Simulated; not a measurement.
# U-r2SCAN/cc-pVDZ run of CH5GeS (SMILES [CH3][GeH][SH])

Aim: the electronic atomisation energy of CH5GeS at U-r2SCAN/cc-pVDZ, from 5 runs. 

Program for the calculation: unnamed code.

30 further runs of the same task are left out: 1 that didn't finish, 29 set aside as unsound or not needed. Runs told in other sessions of the task aren't counted.

## 1. The structure to begin with

The species is CH5GeS (8 atoms), meant as a doublet with charge 0. SMILES: `[CH3][GeH][SH]`. The shape is that of a PBE0-D4/def2-TZVP optimisation. This is one conformer, not always the lowest.

Bond lengths: C1–Ge2 1.967 Å, Ge2–S3 2.230 Å, C1–H4 1.092 Å, C1–H5 1.090 Å, C1–H6 1.091 Å, Ge2–H7 1.552 Å, S3–H8 1.343 Å. Angles: C1–Ge2–S3 110.3°, C1–Ge2–H7 111.2°, S3–Ge2–H7 103.3°, Ge2–C1–H4 108.9°, Ge2–C1–H5 110.3°, Ge2–C1–H6 109.7°, Ge2–S3–H8 94.5°, H4–C1–H5 109.3°, H4–C1–H6 109.5°, H5–C1–H6 109.1°.

## 2. The energy at U-r2SCAN/cc-pVDZ

File in.yaml:

```yaml
basis:
  gaussian:
    orbitals: cc-pVDZ
crystal:
  periodic: [false, false, false]
  atoms:
    - {symbol: C, position_ang: [-0.733300, 0.635200, -0.565800]}
    - {symbol: Ge, position_ang: [0.934600, -0.393300, -0.399900]}
    - {symbol: S, position_ang: [1.033800, -1.391600, 1.591200]}
    - {symbol: H, position_ang: [-0.786300, 1.357800, 0.251000]}
    - {symbol: H, position_ang: [-1.594800, -0.030400, -0.515000]}
    - {symbol: H, position_ang: [-0.745800, 1.162700, -1.520400]}
    - {symbol: H, position_ang: [2.173100, 0.541200, -0.392200]}
    - {symbol: H, position_ang: [-0.189100, -1.938700, 1.495000]}
magnetization:
  spin_polarized: true
  initial_magnetization: 1
hamiltonian:
  xc: {name: r2SCAN}
accuracy: high
output:
  orbitals: {seedname: orbitals}
```

On the command line:

```console
$ dft run in.yaml --threads 1 --pin off --max-ram 2610MiB --events-out events.jsonl --progress --plain --runs-dir runs
```

The program printed:

```text
Warning: RAYON_NUM_THREADS=1 ignored (pool sized by the plan → 1); use --threads N
Functional definition: r2SCAN
  name "r2SCAN"
  parameter k0 = 0.174
  parameter k1 = 0.065
  parameter a1 = 4.9479
  exchange = r2scan_x(k0 = k0, k1 = k1, a1 = a1)
  correlation = r2scan_c
1953 factors; integrals over basis functions are off by at most 4.5e-9 eV
mean field evaluation 1: about -68463.7565 eV, gradient 3.4e1 eV
mean field evaluation 2: about -68456.4522 eV, gradient 4.5e1 eV
mean field evaluation 4: about -68469.4192 eV, gradient 2.7e0 eV
mean field evaluation 8: about -68469.4614 eV, gradient 5.7e-2 eV
mean field evaluation 16: about -68469.4615 eV, gradient 6.0e-5 eV
mean field -68469.46145548 eV, -2516.2062982212 hartree, gradient 8.3e-8 eV, S^2 0.752579; 0 other end points of the search recorded, 0 dependent functions left out
reference -68469.46145756 eV, -2516.2062982976 hartree; 30, 29 occupied and 54, 55 virtual orbitals, 1953 factors
Total energy: -68469.46145756 eV, -2516.2062982976 hartree
```

Run time: 27 s. Hardware: 1 thread of Arm Neoverse V1, shared host; peak memory 0.41 GiB.

## 3. The C atom

File run.yaml:

```yaml
crystal:
  periodic: [false, false, false]
  atoms:
    - {symbol: C, position_ang: [0.000000, 0.000000, 0.000000]}
basis:
  gaussian:
    orbitals: cc-pVDZ
hamiltonian:
  xc: {name: r2SCAN}
accuracy: high
magnetization:
  spin_polarized: true
  initial_magnetization: 2
```

Run the same way, it converges to -37.82627 Eh (log not shown).

## 4. The Ge atom

File in.yaml:

```yaml
crystal:
  periodic: [false, false, false]
  atoms:
    - {symbol: Ge, position_ang: [0.000000, 0.000000, 0.000000]}
basis:
  gaussian: {orbitals: cc-pVDZ}
hamiltonian: {xc: r2scan}
accuracy: high
magnetization: {spin_polarized: true, initial_magnetization: 2}
total_charge: 0
```

Run the same way, it converges to -2076.87368 Eh (log not shown).

## 5. The H atom, same level

File in.yaml:

```yaml
basis:
  gaussian:
    orbitals: cc-pVDZ
crystal:
  periodic: [false, false, false]
  atoms:
    - {symbol: H, position_ang: [0.000000, 0.000000, 0.000000]}
hamiltonian:
  xc: {name: r2SCAN}
magnetization:
  spin_polarized: true
  initial_magnetization: 1
accuracy: high
```

Run the same way, it converges to -0.49921 Eh (log not shown).

## 6. The S atom

File run.yaml:

```yaml
crystal:
  periodic: [false, false, false]
  atoms:
    - symbol: S
      position_ang: [0.000000, 0.000000, 0.000000]
basis:
  gaussian:
    orbitals: cc-pVDZ
magnetization:
  spin_polarized: true
  initial_magnetization: 2
hamiltonian:
  xc: r2scan
accuracy: high
```

Run the same way, it converges to -398.07711 Eh (log not shown).

## 7. What came out

Level: U-r2SCAN/cc-pVDZ.

| quantity | value |
| --- | --- |
| molecule: total energy | -2516.20630 Eh |
| molecule: HOMO energy (highest over α and β) | -4.91 eV |
| molecule: LUMO energy (lowest over α and β) | -3.11 eV |
| molecule: ⟨S²⟩ | 0.753 |
| C atom: total energy | -37.82627 Eh |
| C atom: ⟨S²⟩ | 2.005 |
| Ge atom: total energy | -2076.87368 Eh |
| Ge atom: ⟨S²⟩ | 2.004 |
| H atom: total energy | -0.49921 Eh |
| H atom: ⟨S²⟩ | 0.750 |
| S atom: total energy | -398.07711 Eh |
| S atom: ⟨S²⟩ | 2.004 |
| electronic atomisation energy | 25.393 eV |

In words: Taking the molecule apart into free atoms costs 25.39 eV (2450 kJ/mol), before zero-point energy and without spin-orbit coupling.
